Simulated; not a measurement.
**C₃H₈BN: geometry optimisation**

The task: find the minimum of C₃H₈BN nearest to the start.

Computed with an electronic-structure code. Level: RHF/def2-SVP.

### 1 Starting geometry

SMILES `CB1CCN1`, 13 atoms, charge 0, spin multiplicity 1.

Atoms are counted from 1 here; the program's logs count them from 0.

Bond lengths: C1–B2 1.570 Å, C1–H6 1.112 Å, C1–H7 1.112 Å, C1–H8 1.110 Å, B2–C3 1.616 Å, B2–N5 1.414 Å, C3–C4 1.559 Å, C3–H9 1.109 Å, C3–H10 1.109 Å, C4–N5 1.468 Å, C4–H11 1.114 Å, C4–H12 1.114 Å, N5–H13 1.022 Å. Angles: B2–C1–H6 110.6°, B2–C1–H7 110.4°, B2–C1–H8 113.8°, H6–C1–H7 105.7°, H6–C1–H8 108.1°, H7–C1–H8 108.0°, C1–B2–C3 137.4°, C1–B2–N5 132.2°, C3–B2–N5 90.4°, B2–C3–C4 83.9°, B2–C3–H9 117.2°, B2–C3–H10 117.2°, C4–C3–H9 114.4°, C4–C3–H10 114.4°, H9–C3–H10 108.3°, C3–C4–N5 90.8°, C3–C4–H11 114.9°, C3–C4–H12 114.9° and more.

Coordinates:

```xyz
13

C    -1.3992    1.2299   -0.7686
B    -0.2947    0.2598   -0.2171
C     0.2688   -0.2022    1.2247
C     1.2294   -1.0926    0.3790
N     0.6315   -0.5911   -0.8639
H    -1.2365    2.2637   -0.3919
H    -2.4017    0.9280   -0.3936
H    -1.4462    1.2701   -1.8765
H    -0.4221   -0.7684    1.8819
H     0.7795    0.5669    1.8384
H     1.1055   -2.1899    0.5288
H     2.3115   -0.8519    0.4889
H     0.8945   -0.8571   -1.8155
```

### 2 Relaxation

Input file input.yaml:

```yaml
crystal:
  periodic: [false, false, false]
  atoms:
    - { symbol: C, position_ang: [-1.399218, 1.229875, -0.768635] }
    - { symbol: B, position_ang: [-0.294678, 0.259781, -0.217102] }
    - { symbol: C, position_ang: [0.268784, -0.202216, 1.224747] }
    - { symbol: C, position_ang: [1.229438, -1.092556, 0.378968] }
    - { symbol: "N", position_ang: [0.631547, -0.59112, -0.863909] }
    - { symbol: H, position_ang: [-1.236536, 2.263733, -0.391859] }
    - { symbol: H, position_ang: [-2.401654, 0.927994, -0.39365] }
    - { symbol: H, position_ang: [-1.44619, 1.27006, -1.876467] }
    - { symbol: H, position_ang: [-0.422087, -0.768373, 1.881872] }
    - { symbol: H, position_ang: [0.779493, 0.566882, 1.838442] }
    - { symbol: H, position_ang: [1.105527, -2.189933, 0.528823] }
    - { symbol: H, position_ang: [2.311479, -0.851906, 0.488932] }
    - { symbol: H, position_ang: [0.894494, -0.857122, -1.815462] }
basis:
  gaussian: { orbitals: def2-SVP }
hamiltonian:
  xc: hf
output:
  forces: true
relax:
  f_tol: 0.003
  max_steps: 120
```

Run with:

```sh
> dft run input.yaml --threads 1 --pin off --max-ram 2560MiB --backend cpu --events-out ev --progress --plain --runs-dir out
```

Log, shortened:

```text
Warning: RAYON_NUM_THREADS=1 ignored (pool sized by the plan → 1); use --threads N
[...]
Functional definition: HF
[...]
1266 factors; integrals over basis functions are off by at most 4.1e-4 eV
[...]
mean field -5368.06071712 eV, -197.2725927519 hartree, gradient 2.4e-5 eV, S^2 0.000000; 0 other end points of the search recorded, 0 dependent functions left out
[...]
reference -5368.06071712 eV, -197.2725927519 hartree; 19, 19 occupied and 91, 91 virtual orbitals, 1266 factors
relax step   1: F+E_penalty+E_count = -5368.06071712 eV  Δ(F+E_penalty+E_count) = +0.000e0 eV  max|allowed force component| = 1.064e0 eV/Å  Δτ_max = 0.0000 Å  (35 SCF iters, accepted)
[...]
relax step   7: F+E_penalty+E_count = -5368.12475037 eV  Δ(F+E_penalty+E_count) = -7.915e-6 eV  max|allowed force component| = 5.606e-4 eV/Å  Δτ_max = 0.0042 Å  (25 SCF iters, accepted)
[...]
relax step   8: F+E_penalty+E_count = -5368.12475707 eV  Δ(F+E_penalty+E_count) = -6.700e-6 eV  max|allowed force component| = 2.380e-3 eV/Å  Δτ_max = 0.0093 Å  (24 SCF iters, accepted)
1266 factors; integrals over basis functions are off by at most 3.5e-4 eV
[...]
mean field -5368.12475707 eV, -197.2749461765 hartree, gradient 2.3e-5 eV, S^2 0.000000; 1 other end points of the search recorded, 0 dependent functions left out
[...]
reference -5368.12475707 eV, -197.2749461765 hartree; 19, 19 occupied and 91, 91 virtual orbitals, 1266 factors
Total energy: -5368.12475707 eV, -197.2749461765 hartree
Atom 0 at    -1.400209     1.229931    -0.768295 Å, force    -0.001502     0.001965     0.000038 eV/Å
Atom 1 at    -0.289820     0.252174    -0.219911 Å, force     0.000380    -0.002269    -0.000113 eV/Å
Atom 2 at     0.267744    -0.208313     1.224130 Å, force     0.000413     0.000977     0.000002 eV/Å
Atom 3 at     1.226768    -1.087761     0.377125 Å, force    -0.001079    -0.000125    -0.000990 eV/Å
Atom 4 at     0.631706    -0.588323    -0.855148 Å, force    -0.001428     0.001871     0.002380 eV/Å
Atom 5 at    -1.216281     2.249615    -0.416352 Å, force    -0.000304    -0.000796    -0.000759 eV/Å
Atom 6 at    -2.383595     0.941570    -0.384537 Å, force     0.000872     0.000182    -0.000423 eV/Å
Atom 7 at    -1.452667     1.250123    -1.859110 Å, force     0.000340    -0.000247     0.000810 eV/Å
Atom 8 at    -0.412041    -0.771955     1.866235 Å, force     0.000030    -0.000375    -0.000346 eV/Å
Atom 9 at     0.768184     0.548501     1.831493 Å, force     0.000499    -0.000132     0.000049 eV/Å
Atom 10 at     1.107048    -2.165431     0.520516 Å, force     0.000102    -0.000481    -0.000036 eV/Å
Atom 11 at     2.287608    -0.844696     0.485767 Å, force     0.000413     0.000178    -0.000078 eV/Å
Atom 12 at     0.885955    -0.840336    -1.787214 Å, force     0.001263    -0.000747    -0.000533 eV/Å
Dipole moment:     0.108136    -0.099898    -0.119423 e Å
```

Run time: 23 s. Hardware: 1 thread of Arm Neoverse V1, shared host; peak memory 0.22 GiB.

Relaxation path:

```
step  energy from step 1 (eV)  largest force component (eV/Å)
   1                   0.0000                          1.0638
   2                  -0.0602                          0.2042
   3                  -0.0640                          0.0481
   4                  -0.0640                          0.0131
   5                  -0.0640                          0.0064
   6                  -0.0640                          0.0040
   7                  -0.0640                          0.0006
   8                  -0.0640                          0.0024
```

Bond lengths before and after, largest changes first:

```
  bond  before (Å)  after (Å)  change (Å)
N5–H13       1.022      0.998      -0.024
C4–H11       1.114      1.094      -0.021
C4–H12       1.114      1.094      -0.020
 C1–H6       1.112      1.094      -0.018
 C1–H7       1.112      1.094      -0.018
 C1–H8       1.110      1.092      -0.017
 C3–H9       1.109      1.092      -0.017
C3–H10       1.109      1.092      -0.017
```

### 3 Results

| quantity | value |
| --- | --- |
| energy gained | 0.0640 eV |
| root mean square move | 0.022 Å |
| dipole moment | 0.91 D |

In words: Bond lengths: C1–B2 1.578 Å, C1–H6 1.094 Å, C1–H7 1.094 Å, C1–H8 1.092 Å, B2–C3 1.615 Å, B2–N5 1.400 Å, C3–C4 1.553 Å, C3–H9 1.092 Å, C3–H10 1.092 Å, C4–N5 1.457 Å, C4–H11 1.094 Å, C4–H12 1.094 Å, N5–H13 0.998 Å. Angles: B2–C1–H6 110.3°, B2–C1–H7 110.3°, B2–C1–H8 113.1°, H6–C1–H7 106.5°, H6–C1–H8 108.2°, H7–C1–H8 108.2°, C1–B2–C3 136.9°, C1–B2–N5 132.7°, C3–B2–N5 90.4°, B2–C3–C4 83.5°, B2–C3–H9 117.3°, B2–C3–H10 117.3°, C4–C3–H9 114.4°, C4–C3–H10 114.4°, H9–C3–H10 108.4°, C3–C4–N5 90.9°, C3–C4–H11 114.8°, C3–C4–H12 114.8° and more. No frequencies were computed here.
